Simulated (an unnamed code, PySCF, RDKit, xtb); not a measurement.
# SnN3H6Cl: ranking a sample of isomers

A sample of isomers of SnN3H6Cl is drawn. Aim: find which of them has the lowest free energy at 298.15 K, then its properties. The sample is small against all isomers, and the most stable one of this formula need not be in it. One structure proposed beforehand is put among the starts (marked given), to see whether the search confirms or beats it.

Plan: many cheap relaxations first (GFN2-xTB), then density-functional screening, relaxation at PBE0-D4/def2-SVP, vibrations (at GFN2-xTB) and a final energy. The numbers are computed, not measured.

## (1) Possible bonding patterns

Isomers were drawn by moving bonds and hydrogen atoms under normal valences; this is a sample, not all of them. O–O, O–halogen and N–halogen bonds and N–N–N chains are not drawn. That gives 2 candidates.

```csv
label,SMILES,spin
c295,N[NH][Sn@H]([NH2])[Cl],singlet
c744,[NH2][Sn]([NH2])([NH2])[Cl],singlet
```

Candidates are built by distance geometry, with a force field where one applies, in up to four conformers (letters a to d).

## (2) Search with GFN2-xTB

All 6 starts are relaxed the same way. One of them, c744a (given structure), in full:

Input file start.xyz:

```xyz
11
c744a
Cl     1.524100     2.452100    -0.034700
N     -1.602100     0.798700    -0.598000
N      0.226600    -0.326100     1.883900
N      1.219000    -0.883900    -1.299900
Sn     0.277200     0.456000    -0.006900
H     -2.067200     1.494100     0.106100
H     -2.141600    -0.059000    -0.543900
H      1.286700    -0.550500     2.126400
H     -0.259900    -1.212700     1.884100
H      1.075100    -0.481700    -2.229900
H      0.527600    -1.743900    -1.266900
```

Command:

```console
$ xtb start.xyz --gfn 2 --opt
```

Standard output (excerpt; [...] marks lines left out):

```text
* xtb version 6.7.1
[...]
          :  # basis functions                  38          :
[...]
          :  # electrons                        32          :
[...]
          :  Hamiltonian                  GFN2-xTB          :
[...]
          :  net charge                          0          :
          :  unpaired electrons                  0          :
[...]
   *** convergence criteria satisfied after 15 iterations ***
[...]
   *** GEOMETRY OPTIMIZATION CONVERGED AFTER 44 ITERATIONS ***
[...]
   *** convergence criteria satisfied after 3 iterations ***
[...]
         ::                     SUMMARY                     ::
         :::::::::::::::::::::::::::::::::::::::::::::::::::::
         :: total energy             -18.460393431447 Eh    ::
         :: gradient norm              0.000303448656 Eh/a0 ::
         :: HOMO-LUMO gap              3.512617760613 eV    ::
         ::.................................................::
         :: SCC energy               -18.581421998635 Eh    ::
         :: -> isotropic ES            0.031594234109 Eh    ::
         :: -> anisotropic ES         -0.001167099364 Eh    ::
         :: -> anisotropic XC          0.014197724492 Eh    ::
         :: -> dispersion             -0.007341172861 Eh    ::
         :: repulsion energy           0.121028567188 Eh    ::
         :: add. restraining           0.000000000000 Eh    ::
         :: total charge               0.000000000000 e     ::
         :::::::::::::::::::::::::::::::::::::::::::::::::::::
[...]
        16        2.0000           -0.4036316             -10.9834 (HOMO)
        17                         -0.2745453              -7.4708 (LUMO)
[...]
     #   Z          covCN         q      C6AA      α(0)
     1  17 Cl       0.807    -0.253   107.062    15.829
     2   7 N        2.544    -0.390    30.112     8.150
     3   7 N        2.544    -0.389    30.108     8.149
     4   7 N        2.544    -0.390    30.113     8.150
     5  50 Sn       3.327     0.399   329.451    33.907
     6   1 H        0.867     0.168     1.286     1.776
     7   1 H        0.869     0.173     1.253     1.753
     8   1 H        0.867     0.168     1.286     1.776
     9   1 H        0.869     0.173     1.253     1.753
    10   1 H        0.867     0.168     1.285     1.775
    11   1 H        0.869     0.173     1.254     1.754
[...]
     #   Z sym  total        # sym  WBO       # sym  WBO       # sym  WBO
 ---------------------------------------------------------------------------
     1  17 Cl   1.186 --     5 Sn   0.801     2 N    0.127     3 N    0.127
                             4 N    0.126
     2   7 N    3.151 --     6 H    0.954     7 H    0.952     5 Sn   0.801
                             4 N    0.156     3 N    0.156     1 Cl   0.127
     3   7 N    3.151 --     8 H    0.954     9 H    0.952     5 Sn   0.802
                             2 N    0.156     4 N    0.156     1 Cl   0.127
     4   7 N    3.151 --    10 H    0.954    11 H    0.952     5 Sn   0.802
                             2 N    0.156     3 N    0.156     1 Cl   0.126
     5  50 Sn   3.289 --     3 N    0.802     4 N    0.802     1 Cl   0.801
                             2 N    0.801
     6   1 H    0.972 --     2 N    0.954
     7   1 H    0.970 --     2 N    0.952
     8   1 H    0.972 --     3 N    0.954
[...]
molecular dipole:
                 x           y           z       tot (Debye)
 q only:       -0.390      -0.619       0.003
   full:       -0.150      -0.217      -0.002       0.672
molecular quadrupole (traceless):
[...]
          | TOTAL ENERGY              -18.460393431447 Eh   |
          | GRADIENT NORM               0.000303448656 Eh/α |
          | HOMO-LUMO GAP               3.512617760613 eV   |
           -------------------------------------------------
[...]
```

## (3) What the search left

6 of the 6 relaxations converged. 6 distinct structures remain:

```csv
label,start,SMILES after,spin,energy (kcal/mol)
c744a,given,[NH2][Sn]([NH2])([NH2])[Cl],singlet,0.0
c744b,drawn,[NH2][Sn]([NH2])([NH2])[Cl],singlet,0.1
c295d,drawn,N[NH][Sn@H]([NH2])[Cl],singlet,16.2
c295c,drawn,N[NH][Sn@H]([NH2])[Cl],singlet,16.4
c295b,drawn,N[NH][Sn@H]([NH2])[Cl],singlet,18.6
c295a,drawn,N[NH][Sn@H]([NH2])[Cl],singlet,19.7
```

## (4) Single points on the low minima

A choice of the minima (the low ones first, few conformers of a pattern, up to a cap) and the lowest that fell apart get a single point at r2SCAN-D4/def2-SVP on the tight-binding geometry, and one at HF/STO-3G for comparison. The lowest singlets are also tried as triplets at the same geometry (label ending in t). The first, c744a:

Input file input.yaml:

```yaml
crystal:
  periodic: [false, false, false]
  atoms:
    - {symbol: Cl, position_ang: [1.393110, 2.240700, -0.014402]}
    - {symbol: N, position_ang: [-1.768397, 0.615540, -0.502468]}
    - {symbol: "N", position_ang: [0.210124, -0.588641, 1.848146]}
    - {symbol: N, position_ang: [0.953466, -1.063848, -1.331040]}
    - {symbol: Sn, position_ang: [0.167086, 0.254555, 0.000099]}
    - {symbol: H, position_ang: [-1.933231, 1.591681, -0.721022]}
    - {symbol: H, position_ang: [-2.384570, 0.388999, 0.270251]}
    - {symbol: H, position_ang: [0.723494, -0.025366, 2.516788]}
    - {symbol: H, position_ang: [0.676119, -1.488640, 1.817601]}
    - {symbol: H, position_ang: [1.756610, -0.684248, -1.819602]}
    - {symbol: H, position_ang: [0.271689, -1.297632, -2.044050]}
basis:
  gaussian:
    orbitals: def2-SVP
hamiltonian:
  xc: r2scan
  dispersion: d4
scf:
  lower_state_search: "off"
output:
  orbitals: {seedname: orbitals}
```

Command:

```console
$ dft run input.yaml --threads 2 --pin off --max-ram 5220MiB --events-out events.jsonl --progress --plain --runs-dir runs
```

Standard output (excerpt; [...] marks lines left out):

```text
Warning: RAYON_NUM_THREADS=2 ignored (pool sized by the plan → 2); use --threads N
Functional definition: r2SCAN
  name "r2SCAN"
[...]
1350 factors; their error is unknown
[...]
mean field -22914.90299979 eV, -842.1071529632 hartree, gradient 2.2e-6 eV, S^2 0.000000; 0 other end points of the search recorded, 0 dependent functions left out
reference -22914.90301134 eV, -842.1071533878 hartree; 33, 33 occupied and 83, 83 virtual orbitals, 1350 factors
Total energy: -22914.97001504 eV, -842.1096157282 hartree
Checks for a lower state left out: stability, starts, cluster_reference, orbital_swaps, neighbouring_geometries, increment
```

Wall time 3.3 s (2 threads of Intel Xeon at 2.60GHz (Ice Lake), shared host); peak memory 0.17 GiB.

Relative energies in kcal/mol, each column from its lowest structure that stays in one piece:

```csv
label,SMILES,spin,GFN2-xTB,HF/STO-3G,r2SCAN-D4/def2-SVP
c744a,[NH2][Sn]([NH2])([NH2])[Cl],singlet,0.0,0.0,0.0
c744b,[NH2][Sn]([NH2])([NH2])[Cl],singlet,0.1,0.2,0.7
c295c,N[NH][Sn@H]([NH2])[Cl],singlet,16.4,56.3,43.4
c295d,N[NH][Sn@H]([NH2])[Cl],singlet,16.2,55.2,44.4
c295ct,N[NH][Sn@H]([NH2])[Cl],triplet,–,–,104.2
c744at,[NH2][Sn]([NH2])([NH2])[Cl],triplet,–,–,108.7
```

Measured from c744a, GFN2-xTB misplaces c295d by 28 kcal/mol against r2SCAN-D4/def2-SVP, so minima dropped on its energies alone could hide the lowest isomer.

## (5) Relaxing the best candidates

3 candidates are relaxed at PBE0-D4/def2-SVP (chosen among the lowest in one piece). The first, c744a:

input.yaml: that of step 4 with these lines changed.

```diff
@@ -1 +1,3 @@
+basis:
+  gaussian: {orbitals: def2-SVP}
 crystal:
@@ -5,3 +7,3 @@
     - {symbol: N, position_ang: [-1.768397, 0.615540, -0.502468]}
-    - {symbol: "N", position_ang: [0.210124, -0.588641, 1.848146]}
+    - {symbol: N, position_ang: [0.210124, -0.588641, 1.848146]}
     - {symbol: N, position_ang: [0.953466, -1.063848, -1.331040]}
@@ -14,11 +16,4 @@
     - {symbol: H, position_ang: [0.271689, -1.297632, -2.044050]}
-basis:
-  gaussian:
-    orbitals: def2-SVP
-hamiltonian:
-  xc: r2scan
-  dispersion: d4
-scf:
-  lower_state_search: "off"
-output:
-  orbitals: {seedname: orbitals}
+hamiltonian: {xc: {name: PBE0}, dispersion: d4}
+scf: {lower_state_search: "off"}
+relax: {f_tol: 0.006}
```

Command:

```console
$ dft run input.yaml --threads 2 --pin off --max-ram 5220MiB --events-out events.jsonl --progress --plain --runs-dir runs
```

Standard output (excerpt; [...] marks lines left out):

```text
Warning: RAYON_NUM_THREADS=2 ignored (pool sized by the plan → 2); use --threads N
[...]
Functional definition: PBE0
  name "PBE0"
[...]
1339 factors; integrals over basis functions are off by at most 3.2e-4 eV
[...]
mean field -22906.88206862 eV, -841.8123891796 hartree, gradient 7.0e-6 eV, S^2 0.000000; 0 other end points of the search recorded, 0 dependent functions left out
[...]
reference -22906.88209983 eV, -841.8123903266 hartree; 33, 33 occupied and 83, 83 virtual orbitals, 1339 factors
relax step   1: F+E_penalty+E_count = -22907.11100233 eV  Δ(F+E_penalty+E_count) = +0.000e0 eV  max|allowed force component| = 5.994e-1 eV/Å  Δτ_max = 0.0000 Å  (15 SCF iters, accepted)
[...]
relax step   6: F+E_penalty+E_count = -22907.16985193 eV  Δ(F+E_penalty+E_count) = -1.348e-4 eV  max|allowed force component| = 8.430e-3 eV/Å  Δτ_max = 0.0067 Å  (14 SCF iters, accepted)
[...]
Atom 2 at     0.250664    -0.656660     1.829105 Å, force    -0.000648     0.001429    -0.004336 eV/Å
Atom 3 at     0.881022    -1.072959    -1.382993 Å, force    -0.002919     0.002303     0.003664 eV/Å
Atom 4 at     0.130688     0.196539     0.000155 Å, force    -0.001023    -0.002824    -0.000342 eV/Å
Atom 5 at    -1.938825     1.496957    -0.874130 Å, force     0.000337     0.000020     0.000802 eV/Å
Atom 6 at    -2.385333     0.561720     0.407557 Å, force    -0.001724     0.000490    -0.000147 eV/Å
Atom 7 at     0.550320    -0.006843     2.553651 Å, force     0.000458    -0.000159    -0.000680 eV/Å
Atom 8 at     0.894190    -1.446686     1.829083 Å, force     0.000210    -0.000908     0.001573 eV/Å
Atom 9 at     1.821501    -0.823956    -1.683865 Å, force    -0.000389     0.000138    -0.000029 eV/Å
Atom 10 at     0.286872    -1.115286    -2.209719 Å, force     0.000797    -0.000693    -0.001202 eV/Å
Dipole moment:    -0.039958    -0.060752     0.000286 e Å
Checks for a lower state left out: stability, starts, cluster_reference, orbital_swaps, neighbouring_geometries, increment
```

It took 19 s on 2 threads of Intel Xeon at 2.60GHz (Ice Lake), shared host; peak memory 0.28 GiB.

Energy change by step (eV): 0.0000, -0.0199, -0.0546, -0.0564, -0.0587, -0.0588, -0.0589.

After the run. Bond lengths: Cl1–Sn5 2.378 Å, N2–Sn5 2.022 Å, N3–Sn5 2.022 Å, N4–Sn5 2.022 Å, N2–H6 1.018 Å, N2–H7 1.019 Å, N3–H8 1.018 Å, N3–H9 1.019 Å, N4–H10 1.018 Å, N4–H11 1.019 Å. Some angles: Cl1–Sn5–N2 109.6°, Cl1–Sn5–N3 109.6°, Cl1–Sn5–N4 109.5°, N2–Sn5–N3 109.4°, N2–Sn5–N4 109.4°, N3–Sn5–N4 109.4°, Sn5–N2–H6 113.1°, Sn5–N2–H7 111.4°, Sn5–N3–H8 113.1°, Sn5–N3–H9 111.4°.

## (6) The relaxed candidates

```csv
label,spin,r2SCAN-D4/def2-SVP (kcal/mol),"PBE0-D4/def2-SVP, relaxed (kcal/mol)",time,note
c744a,singlet,0.0,0.0,19 s,
c744b,singlet,0.7,0.0,30 s,same minimum as c744a
c295c,singlet,43.4,38.3,44 s,
```

c744a: Bond lengths: Cl1–Sn5 2.378 Å, N2–Sn5 2.022 Å, N3–Sn5 2.022 Å, N4–Sn5 2.022 Å, N2–H6 1.018 Å, N2–H7 1.019 Å, N3–H8 1.018 Å, N3–H9 1.019 Å, N4–H10 1.018 Å, N4–H11 1.019 Å. Some angles: Cl1–Sn5–N2 109.6°, Cl1–Sn5–N3 109.6°, Cl1–Sn5–N4 109.5°, N2–Sn5–N3 109.4°, N2–Sn5–N4 109.4°, N3–Sn5–N4 109.4°, Sn5–N2–H6 113.1°, Sn5–N2–H7 111.4°, Sn5–N3–H8 113.1°, Sn5–N3–H9 111.4°.

c744b: Bond lengths: Cl1–Sn5 2.378 Å, N2–Sn5 2.022 Å, N3–Sn5 2.022 Å, N4–Sn5 2.022 Å, N2–H6 1.018 Å, N2–H7 1.019 Å, N3–H8 1.018 Å, N3–H9 1.019 Å, N4–H10 1.018 Å, N4–H11 1.019 Å. Some angles: Cl1–Sn5–N2 109.5°, Cl1–Sn5–N3 109.5°, Cl1–Sn5–N4 109.6°, N2–Sn5–N3 109.4°, N2–Sn5–N4 109.4°, N3–Sn5–N4 109.4°, Sn5–N2–H6 113.1°, Sn5–N2–H7 111.4°, Sn5–N3–H8 113.0°, Sn5–N3–H9 111.4°.

c295c: Bond lengths: N2–N3 1.402 Å, Cl1–Sn5 2.376 Å, N3–Sn5 2.045 Å, N4–Sn5 2.018 Å, N2–H6 1.023 Å, N2–H7 1.018 Å, N3–H8 1.017 Å, Sn5–H9 1.706 Å, N4–H10 1.017 Å, N4–H11 1.016 Å. Some angles: N2–N3–Sn5 120.0°, Cl1–Sn5–N3 101.4°, Cl1–Sn5–N4 108.6°, N3–Sn5–N4 114.7°, N2–N3–H8 109.9°, Sn5–N3–H8 113.6°, N3–N2–H6 112.4°, N3–N2–H7 109.4°, Cl1–Sn5–H9 106.7°, N3–Sn5–H9 114.4°.

## (7) Harmonic analysis of the finalists

The lowest few in one piece go on as finalists. In this search the thermal terms come from GFN2-xTB at its own nearest minimum. The first, c744a:

Input file start.xyz:

```xyz
11
c744a
Cl     1.379510     2.219665    -0.018995
N     -1.805109     0.590609    -0.429548
N      0.250664    -0.656660     1.829105
N      0.881022    -1.072959    -1.382993
Sn     0.130688     0.196539     0.000155
H     -1.938825     1.496957    -0.874130
H     -2.385333     0.561720     0.407557
H      0.550320    -0.006843     2.553651
H      0.894190    -1.446686     1.829083
H      1.821501    -0.823956    -1.683865
H      0.286872    -1.115286    -2.209719
```

Command:

```console
$ xtb start.xyz --gfn 2 --ohess tight
```

Standard output (excerpt; [...] marks lines left out):

```text
* xtb version 6.7.1
[...]
          :  # basis functions                  38          :
[...]
          :  # electrons                        32          :
[...]
          :  Hamiltonian                  GFN2-xTB          :
[...]
          :  net charge                          0          :
          :  unpaired electrons                  0          :
[...]
   *** convergence criteria satisfied after 17 iterations ***
[...]
   *** GEOMETRY OPTIMIZATION CONVERGED AFTER 15 ITERATIONS ***
[...]
   *** convergence criteria satisfied after 3 iterations ***
[...]
         ::                     SUMMARY                     ::
         :::::::::::::::::::::::::::::::::::::::::::::::::::::
         :: total energy             -18.460393920027 Eh    ::
         :: gradient norm              0.000526236524 Eh/a0 ::
         :: HOMO-LUMO gap              3.515869098834 eV    ::
         ::.................................................::
         :: SCC energy               -18.581518459327 Eh    ::
         :: -> isotropic ES            0.031599055196 Eh    ::
         :: -> anisotropic ES         -0.001149913556 Eh    ::
         :: -> anisotropic XC          0.014191489890 Eh    ::
         :: -> dispersion             -0.007341956189 Eh    ::
         :: repulsion energy           0.121124539300 Eh    ::
         :: add. restraining           0.000000000000 Eh    ::
         :: total charge              -0.000000000000 e     ::
         :::::::::::::::::::::::::::::::::::::::::::::::::::::
[...]
        16        2.0000           -0.4036291             -10.9833 (HOMO)
        17                         -0.2744232              -7.4674 (LUMO)
[...]
molecular dipole:
                 x           y           z       tot (Debye)
 q only:       -0.382      -0.619       0.005
   full:       -0.135      -0.216       0.001       0.647
molecular quadrupole (traceless):
[...]
          | TOTAL ENERGY              -18.460393920030 Eh   |
          | TOTAL ENTHALPY            -18.376326627112 Eh   |
          | TOTAL FREE ENERGY         -18.423487040405 Eh   |
          | GRADIENT NORM               0.000526175112 Eh/α |
[...]
```

## (8) Zero-point energy and free-energy terms

As xtb prints them, at 298.15 K, with its own treatment of low modes:

```csv
label,SMILES,spin,lowest mode (cm⁻¹),zero-point (kcal/mol),G − E (kcal/mol)
c744a,[NH2][Sn]([NH2])([NH2])[Cl],singlet,41,45.7,23.2
c295c,N[NH][Sn@H]([NH2])[Cl],singlet,25,43.8,21.1
```

## (9) The final energy

Each finalist gets a single point at CCSD(T)/def2-SVP + MP2/def2-TZVPP - MP2/def2-SVP.

c744a, CCSD(T)/def2-SVP:

Input file input.yaml:

```yaml
crystal:
  periodic: [false, false, false]
  atoms:
    - symbol: Cl
      position_ang: [1.379510, 2.219665, -0.018995]
    - symbol: N
      position_ang: [-1.805109, 0.590609, -0.429548]
    - symbol: N
      position_ang: [0.250664, -0.656660, 1.829105]
    - symbol: "N"
      position_ang: [0.881022, -1.072959, -1.382993]
    - symbol: Sn
      position_ang: [0.130688, 0.196539, 0.000155]
    - symbol: H
      position_ang: [-1.938825, 1.496957, -0.874130]
    - symbol: H
      position_ang: [-2.385333, 0.561720, 0.407557]
    - symbol: H
      position_ang: [0.550320, -0.006843, 2.553651]
    - symbol: H
      position_ang: [0.894190, -1.446686, 1.829083]
    - symbol: H
      position_ang: [1.821501, -0.823956, -1.683865]
    - symbol: H
      position_ang: [0.286872, -1.115286, -2.209719]
basis:
  gaussian: {orbitals: def2-SVP}
total_charge: 0
correlation: {method: ccsd_t, frozen_orbitals: {"N": 1, H: 0, Cl: 5, Sn: 4}}
```

Command:

```console
$ dft run input.yaml --threads 2 --pin off --max-ram 5220MiB --events-out events.jsonl --progress --plain --runs-dir runs
```

Standard output (excerpt; [...] marks lines left out):

```text
Warning: RAYON_NUM_THREADS=2 ignored (pool sized by the plan → 2); use --threads N
Functional definition: HF
  name "HF"
[...]
1244 factors; integrals over basis functions are off by at most 1.3e-3 eV
[...]
mean field -22843.24492115 eV, -839.4737671446 hartree, gradient 1.3e-6 eV, S^2 0.000000; 0 other end points of the search recorded, 0 dependent functions left out
12 core orbitals not correlated: weight in the atoms' cores, before any rotation towards them, 1.000 or more for the frozen orbitals, at most 0.000 for the correlated occupied ones
reference -22843.24492115 eV, -839.4737671446 hartree; 21, 21 occupied and 83, 83 virtual orbitals, 1244 factors
second order -20.80279454 eV of doubles, -0.00000000 eV of singles
cycle   1  -21.41356877 eV  change   -6.1e-1 eV  update   9.9e-2
[...]
cycle   9  -22.01709758 eV  change    1.1e-6 eV  update   3.0e-5
perturbative correction -0.59105004 eV, -0.0217206884 hartree
Total energy: -22865.85306876 eV, -840.3046012452 hartree
```

Run time: 15 s. Hardware: 2 threads of Intel Xeon at 2.60GHz (Ice Lake), shared host; peak memory 0.71 GiB.

## (10) c744a at MP2/def2-TZVPP

input.yaml: that of step 9 with these lines changed.

```diff
@@ -5,5 +5,5 @@
       position_ang: [1.379510, 2.219665, -0.018995]
-    - symbol: N
+    - symbol: "N"
       position_ang: [-1.805109, 0.590609, -0.429548]
-    - symbol: N
+    - symbol: "N"
       position_ang: [0.250664, -0.656660, 1.829105]
@@ -26,4 +26,3 @@
 basis:
-  gaussian: {orbitals: def2-SVP}
-total_charge: 0
-correlation: {method: ccsd_t, frozen_orbitals: {"N": 1, H: 0, Cl: 5, Sn: 4}}
+  gaussian: {orbitals: def2-TZVPP}
+correlation: {method: mp2, frozen_orbitals: {"N": 1, H: 0, Cl: 5, Sn: 4}}
```

Command:

```console
$ dft run input.yaml --threads 2 --pin off --max-ram 5220MiB --events-out events.jsonl --progress --plain --runs-dir runs
```

Standard output:

```text
Warning: RAYON_NUM_THREADS=2 ignored (pool sized by the plan → 2); use --threads N
[... 2 set-up lines as earlier in the session ...]
  exchange = exact_x
  correlation = 0
1761 factors; integrals over basis functions are off by at most 1.0e-3 eV
mean field evaluation 1: about -22847.5954 eV, gradient 5.5e1 eV
mean field evaluation 2: about -22847.7884 eV, gradient 5.5e1 eV
mean field evaluation 4: about -22853.6786 eV, gradient 3.7e0 eV
mean field evaluation 8: about -22853.7394 eV, gradient 2.2e-1 eV
mean field evaluation 16: about -22853.7397 eV, gradient 1.7e-6 eV
mean field -22853.73969915 eV, -839.8594431227 hartree, gradient 1.7e-6 eV, S^2 0.000000; 0 other end points of the search recorded, 0 dependent functions left out
12 core orbitals not correlated: weight in the atoms' cores, before any rotation towards them, 1.000 or more for the frozen orbitals, at most 0.000 for the correlated occupied ones
reference -22853.73969915 eV, -839.8594431227 hartree; 21, 21 occupied and 236, 236 virtual orbitals, 1761 factors
second order -31.71258866 eV of doubles, -0.00000000 eV of singles
Total energy: -22885.45228781 eV, -841.0248592602 hartree
```

Run time: 7.2 s. Hardware: 2 threads of Intel Xeon at 2.60GHz (Ice Lake), shared host; peak memory 0.74 GiB.

(Part 1 of 2 ends here.)
